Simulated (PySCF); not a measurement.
# H2Se2: levels of theory compared

Aim: a comparison of 5 runs (PBE/STO-3G, BCCD(T)/STO-3G, CCSDT/STO-3G, CCSD(T)/STO-3G, FCI/STO-3G) of H2Se2. Input form: a Python script.

Program for the calculation: PySCF 2.14.0.

2 further runs of the same task are left out: 2 set aside as unsound or not needed.

### 1 The structure to begin with

H2Se2: 4 atoms, total charge 0, spin state singlet. The shape comes from GFN2-xTB, which is rough for such elements, and wasn't checked as a minimum.

Bond lengths: Se1–Se2 2.277 Å, Se1–H3 1.458 Å, Se2–H4 1.458 Å. Angles: Se1–Se2–H4 97.5°, Se2–Se1–H3 97.5°.

### 2 The energy at PBE/STO-3G (run 1)

File input.py:

```python
from pyscf import gto, dft

molecule = gto.M(
    atom='''
Se  -0.981300  -0.330470  -0.689270
Se   1.180770  -0.391040   0.023760
H   -1.108110   1.118040  -0.790590
H    0.908650  -0.396530   1.456110
''',
    basis='sto-3g',
    verbose=3,
    max_memory=1860,
)

calc0 = dft.RKS(molecule, xc='pbe')
calc0.grids.level = 5
calc0.conv_tol = 1e-10
calc0.kernel()
if not calc0.converged:
    calc0 = calc0.newton().run(calc0.mo_coeff, calc0.mo_occ)

energy = calc0.e_tot
print('Final energy', energy)
```

On the command line:

```
$ OMP_NUM_THREADS=1 python input.py
```

The log of the run:

```text
converged SCF energy = -4750.09515341759
Final energy -4750.095153417587
```

Wall time 4.8 s (1 thread of Arm Neoverse V1, shared host); peak memory 0.27 GiB.

### 3 A single-point energy at BCCD(T)/STO-3G (run 2)

File run.py:

```python
from pyscf import gto, cc
from pyscf.cc.bccd import bccd_kernel_

mol = gto.M(
    atom=[
    ('Se', (-0.981300, -0.330470, -0.689270)),
    ('Se', (1.180770, -0.391040, 0.023760)),
    ('H', (-1.108110, 1.118040, -0.790590)),
    ('H', (0.908650, -0.396530, 1.456110)),
],
    verbose=3,
    max_memory=1860,
    spin=0,
    basis='sto-3g',
)

mf = mol.RHF()
mf.conv_tol = 1e-10
mf.kernel()
if not mf.converged:
    mf = mf.newton().run(mf.mo_coeff, mf.mo_occ)

mycc = cc.CCSD(mf, frozen=18).run()
mycc = bccd_kernel_(mycc, diis=True)
e_t = mycc.ccsd_t()
energy = mycc.e_tot + e_t
print('E = %.10f Eh' % energy)
```

On the command line:

```
$ OMP_NUM_THREADS=1 python run.py
```

The log of the run:

```text
converged SCF energy = -4748.27176312821
E(CCSD) = -4748.330584661502  E_corr = -0.0588215332896798
BCCD loop starts.

******** <class 'pyscf.cc.ccsd.CCSD'> ********
CC2 = 0
CCSD nocc = 17, nmo = 20
frozen orbitals 18
max_cycle = 50
direct = 0
conv_tol = 1e-07
conv_tol_normt = 1e-05
diis_space = 6
diis_start_cycle = 0
diis_start_energy_diff = 1e+09
Init E_corr(CCSD) = -0.0587945561041642
cycle = 1  E_corr(CCSD) = -0.0597021228943026  dE = -0.00090756679  norm(t1,t2) = 0.0177571
cycle = 2  E_corr(CCSD) = -0.0595569862148803  dE = 0.000145136679  norm(t1,t2) = 0.00412712
cycle = 3  E_corr(CCSD) = -0.0594570373048785  dE = 9.994891e-05  norm(t1,t2) = 0.0018374
cycle = 4  E_corr(CCSD) = -0.0594296352302771  dE = 2.74020746e-05  norm(t1,t2) = 0.000346008
cycle = 5  E_corr(CCSD) = -0.0594194267124142  dE = 1.02085179e-05  norm(t1,t2) = 0.000101463
cycle = 6  E_corr(CCSD) = -0.0594177784979368  dE = 1.64821448e-06  norm(t1,t2) = 1.79181e-05
cycle = 7  E_corr(CCSD) = -0.0594176898682082  dE = 8.86297287e-08  norm(t1,t2) = 4.84421e-06
CCSD converged
E(CCSD) = -4748.33056696482  E_corr = -0.05941768986820817
BCC iter:    0  E:   -4748.330566964820  dE:    1.770e-05  |t1|:    9.770e-04

******** <class 'pyscf.cc.ccsd.CCSD'> ********
CC2 = 0
CCSD nocc = 17, nmo = 20
frozen orbitals 18
max_cycle = 50
direct = 0
conv_tol = 1e-07
conv_tol_normt = 1e-05
diis_space = 6
diis_start_cycle = 0
diis_start_energy_diff = 1e+09
Init E_corr(CCSD) = -0.0594063795177599
cycle = 1  E_corr(CCSD) = -0.0593883776590741  dE = 1.80018587e-05  norm(t1,t2) = 0.000862434
cycle = 2  E_corr(CCSD) = -0.059393236308509  dE = -4.85864943e-06  norm(t1,t2) = 0.000171447
cycle = 3  E_corr(CCSD) = -0.0593951021751769  dE = -1.86586667e-06  norm(t1,t2) = 4.53503e-05
cycle = 4  E_corr(CCSD) = -0.0593954593843982  dE = -3.57209221e-07  norm(t1,t2) = 7.33416e-06
cycle = 5  E_corr(CCSD) = -0.0593955736163414  dE = -1.14231943e-07  norm(t1,t2) = 2.7449e-06
cycle = 6  E_corr(CCSD) = -0.0593955933631923  dE = -1.97468509e-08  norm(t1,t2) = 6.73609e-07
CCSD converged
E(CCSD) = -4748.330567585178  E_corr = -0.05939559336319229
BCC iter:    1  E:   -4748.330567585178  dE:   -6.204e-07  |t1|:    1.039e-04

******** <class 'pyscf.cc.ccsd.CCSD'> ********
CC2 = 0
CCSD nocc = 17, nmo = 20
frozen orbitals 18
max_cycle = 50
direct = 0
conv_tol = 1e-07
conv_tol_normt = 1e-05
diis_space = 6
diis_start_cycle = 0
diis_start_energy_diff = 1e+09
Init E_corr(CCSD) = -0.0593961811660166
cycle = 1  E_corr(CCSD) = -0.0593974414046428  dE = -1.26023863e-06  norm(t1,t2) = 8.35118e-05
cycle = 2  E_corr(CCSD) = -0.0593970676379425  dE = 3.737667e-07  norm(t1,t2) = 1.66436e-05
cycle = 3  E_corr(CCSD) = -0.0593969409618392  dE = 1.26676103e-07  norm(t1,t2) = 4.20839e-06
cycle = 4  E_corr(CCSD) = -0.059396924484696  dE = 1.64771432e-08  norm(t1,t2) = 6.85699e-07
CCSD converged
E(CCSD) = -4748.330567542513  E_corr = -0.05939692448469597
BCC iter:    2  E:   -4748.330567542513  dE:    4.267e-08  |t1|:    8.389e-07
CCSD(T) correction = -0.000246752233901876
E = -4748.3308142947 Eh
```

Wall time 1.4 s (1 thread of Arm Neoverse V1, shared host); peak memory 0.12 GiB.

Runs 3 to 4 aren't shown in full; the table further down has their settings and results.

### 4 A single-point energy at FCI/STO-3G (run 5)

File input.py:

```python
from pyscf import gto, mcscf
from pyscf import fci

mol = gto.M(
    atom='''
Se    -0.981300    -0.330470    -0.689270
Se     1.180770    -0.391040     0.023760
H     -1.108110     1.118040    -0.790590
H      0.908650    -0.396530     1.456110
''',
    verbose=3,
    charge=0,
    spin=0,
    basis='sto-3g',
    max_memory=1860,
)

mf = mol.RHF()
mf.conv_tol = 1e-10
mf.kernel()
if not mf.converged:
    mf = mf.newton().run(mf.mo_coeff, mf.mo_occ)

cas = mcscf.CASCI(mf, mf.mo_coeff.shape[-1] - 18, (mol.nelec[0] - 18, mol.nelec[1] - 18))  # full CI above the frozen core
cas.fcisolver = fci.direct_spin0.FCI(mol)  # even spin states alone
cas.kernel()
print('<S^2> = %.4f' % cas.fcisolver.spin_square(cas.ci, cas.ncas, cas.nelecas)[0])
energy = cas.e_tot
print(f'total energy: {energy:.8f} hartree')
```

On the command line:

```
$ OMP_NUM_THREADS=1 python input.py
```

The log of the run:

```text
converged SCF energy = -4748.27176312821
CASCI E = -4748.33091773989  E(CI) = -335.066192771329  S^2 = 0.0000000
<S^2> = 0.0000
total energy: -4748.33091774 hartree
```

Wall time 73 s (1 thread of Arm Neoverse V1, shared host); peak memory 0.38 GiB.

### 5 All runs side by side

| run | level | integration grid | frozen core orbitals | energy (Eh) | dipole moment (D) of the reference | HOMO energy (eV) | LUMO energy (eV) | wall time |
| --- | --- | --- | --- | --- | --- | --- | --- | --- |
| 1 | PBE/STO-3G | 5 | – | -4750.095153 | 1.55 | -3.32 | 1.52 | 4.8 s |
| 2 | BCCD(T)/STO-3G | – | 18 | -4748.330814 | – | – | – | 1.4 s |
| 3 | CCSDT/STO-3G | – | 18 | -4748.330907 | 1.63 | -7.68 | 6.86 | 4.2 s |
| 4 | CCSD(T)/STO-3G | – | 18 | -4748.330819 | 1.63 | -7.68 | 6.86 | 1.1 s |
| 5 | FCI/STO-3G | – | 18 | -4748.330918 | 1.63 | -7.68 | 6.86 | 73 s |

### 6 Summary of results

| quantity | value |
| --- | --- |
| run 5: total energy | -4748.33092 Eh |
| run 5: dipole moment (Hartree–Fock density) | 1.63 D |
| run 5: HOMO energy (Hartree–Fock orbitals) | -7.68 eV |
| run 5: LUMO energy (Hartree–Fock orbitals) | 6.86 eV |
| run 5: HOMO–LUMO gap (Hartree–Fock orbitals) | 14.54 eV |
| run 5: correlation energy (18 core orbitals frozen) | -59.2 mEh |

Against full CI in this basis: BCCD(T) +0.1 mEh; CCSDT +0.0 mEh; CCSD(T) +0.1 mEh. In runs 1, 2, 3, 4, 5 the basis is minimal, so the values are rough. All runs together took 84 s, the longest 73 s.
